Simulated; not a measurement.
# CH4BNSi: trial inputs and their diagnosis

Aim: try 3 inputs for CH4BNSi as typed, read how each ends, and find what has to change.

Computed with an electronic-structure code, Gaussian basis. Level: the settings change from run to run.

1 further run of the same task is left out (it didn't finish).

### Step 1. The relaxed structure

An earlier PBE0-D4 in a triple-zeta def2 set relaxation fixed the geometry.

SMILES `B[SiH2]C#N`, 8 atoms, charge 0, spin multiplicity 1.

Atoms are counted from 1 here; the program's logs count them from 0.

Bond lengths: B1–Si2 2.008 Å, B1–H5 1.192 Å, B1–H6 1.195 Å, Si2–C3 1.852 Å, Si2–H7 1.486 Å, Si2–H8 1.486 Å, C3–N4 1.152 Å. Angles: Si2–B1–H5 123.0°, Si2–B1–H6 118.1°, H5–B1–H6 118.9°, B1–Si2–C3 112.5°, B1–Si2–H7 111.2°, B1–Si2–H8 111.1°, C3–Si2–H7 106.3°, C3–Si2–H8 106.3°, H7–Si2–H8 109.2°, Si2–C3–N4 178.5°.

### Step 2. Try 1

The input, in.yaml:

```yaml
crystal:
  periodic: [false, false, false]
  atoms:
    - {symbol: B, position_ang: [-1.134396, 0.898897, -0.415849]}
    - {symbol: Si, position_ang: [0.277090, -0.110728, 0.594101]}
    - {symbol: C, position_ang: [1.283863, -1.212796, -0.502754]}
    - {symbol: N, position_ang: [1.893968, -1.889178, -1.208158]}
    - {symbol: H, position_ang: [-1.293158, 0.789908, -1.591985]}
    - {symbol: H, position_ang: [-1.843422, 1.640371, 0.196191]}
    - {symbol: H, position_ang: [-0.328588, -0.991151, 1.626647]}
    - {symbol: H, position_ang: [1.236843, 0.817677, 1.246107]}
basis:
  gaussian: {orbitals: "6-31G*"}
magnetization: {spin_polarized: true, initial_magnetization: 2}
hamiltonian: {xc: {name: PBE0-DH}}
accuracy: high
kpoints: {mp_grid: {grid: [2, 2, 2]}}
```

Run with:

```bash
$ dft run in.yaml --threads 2 --pin off --events-out ev --progress --plain --max-ram 4352MiB
```

The log of the run:

```text
Error: invalid value for `basis.gaussian`: such a run doesn't read kpoints; remove what it names
```

It took 0.05 s on 2 threads of Arm Neoverse N1, shared host.

What is wrong: Refused before any calculation. The input holds a key that doesn't belong there. It also asks for charge 0 and multiplicity 3, another species or state than the molecule above. 

### Step 3. Try 2

The input, in.yaml:

```yaml
crystal:
  periodic: [false, false, false]
  atoms:
    - {symbol: B, position_ang: [-1.417995, 1.123621, -0.519812]}
    - {symbol: Si, position_ang: [0.346362, -0.138410, 0.742626]}
    - {symbol: C, position_ang: [1.604829, -1.515995, -0.628442]}
    - {symbol: N, position_ang: [2.367460, -2.361472, -1.510198]}
    - {symbol: H, position_ang: [-1.616448, 0.987385, -1.989982]}
    - {symbol: H, position_ang: [-2.304278, 2.050464, 0.245238]}
    - {symbol: H, position_ang: [-0.410734, -1.238939, 2.033309]}
    - {symbol: H, position_ang: [1.546053, 1.022097, 1.557634]}
basis:
  gaussian: {orbitals: "6-311G**", fitting: {mean_field: cc-pVTZ-jkfit}}
hamiltonian: {xc: {name: B3LYP5}}
scf: {lower_state_search: full}
output: {forces: true}
```

The command is unchanged.

The log of the run:

```text
Error: <dir> can't be read: No such file or directory (os error 2)
```

Wall time 0.05 s (2 threads of Arm Neoverse N1, shared host).

**Diagnosis.** Nothing was computed: the input was turned down at the start. The line that matters: «<dir> can't be read: No such file or directory (os error 2)» The basis set isn't in the library under that name. Remedy: choose a basis that the program's library holds for every element. Its coordinates are also moved off the relaxed structure.

### Step 4. Try 3

The input, in.yaml:

```yaml
crystal:
  periodic: [false, false, false]
  atoms:
    - {symbol: B, position_ang: [-1.134396, 0.898897, -0.415849]}
    - {symbol: Si, position_ang: [0.277090, -0.110728, 0.594101]}
    - {symbol: C, position_ang: [1.283863, -1.212796, -0.502754]}
    - {symbol: N, position_ang: [1.893968, -1.889178, -1.208158]}
    - {symbol: H, position_ang: [-1.293158, 0.789908, -1.591985]}
    - {symbol: H, position_ang: [-1.843422, 1.640371, 0.196191]}
    - {symbol: H, position_ang: [-0.328588, -0.991151, 1.626647]}
    - {symbol: H, position_ang: [1.236843, 0.817677, 1.246107]}
basis:
  gaussian: {orbitals: aug-pcseg-2}
magnetization: {spin_polarized: true, initial_magnetization: 2}
hamiltonian: {xc: {name: TPSS}}
```

The command is unchanged.

The log of the run:

```text
Error: YAML parse error: error: line 15 column 19: hamiltonian.xc: no functional is named "TPSS"; the names, which are not case-sensitive, are SVWN5, SPW92, PBE, PBE0, PBEsol, revPBE, revPBE0, RPBE, rPW86-PBE, HSE06, wPBEh, LC-wPBE, HISS, HF, BLYP, B3LYP, B3LYP5, BHLYP, CAM-B3LYP, r2SCAN, r2SCANh, r2SCAN0, r2SCAN50, B97, wB97, wB97X, wB97X-V, B97M-V, wB97M-V, B2PLYP, B2GP-PLYP, PBE0-DH, PBE-QIDH
  --> <input>:15:19
   |
13 |   gaussian: {orbitals: aug-pcseg-2}
14 | magnetization: {spin_polarized: true, initial_magnetization: 2}
15 | hamiltonian: {xc: {name: TPSS}}
   |                   ^ hamiltonian.xc: no functional is named "TPSS"; the names, which are not case-sensitive, are SVWN5, SPW92, PBE, PBE0, PBEsol, revPBE, revPBE0, RPBE, rPW86-PBE, HSE06, wPBEh, LC-wPBE, HISS, HF, BLYP, B3LYP, B3LYP5, BHLYP, CAM-B3LYP, r2SCAN, r2SCANh, r2SCAN0, r2SCAN50, B97, wB97, wB97X, wB97X-V, B97M-V, wB97M-V, B2PLYP, B2GP-PLYP, PBE0-DH, PBE-QIDH
```

Wall time 0.05 s (2 threads of Arm Neoverse N1, shared host).

Diagnosis: Refused before any calculation. The method's name isn't one that the program takes here. It also asks for charge 0 and multiplicity 3, another species or state than the molecule above. To mend it, name a functional that the program knows, and set charge and spin to those of the species named.

### Step 5. Summary

```
try             level    ended                                                    cause    time
  1    PBE0-DH/6-31G*  refused          the input holds a key that doesn't belong there  0.05 s
  2   B3LYP5/6-311G**  refused       the basis set isn't in the library under that name  0.05 s
  3  TPSS/aug-pcseg-2  refused  the method's name isn't one that the program takes here  0.05 s
```

**Reading.** 3 refused. A refusal costs next to no computing time.
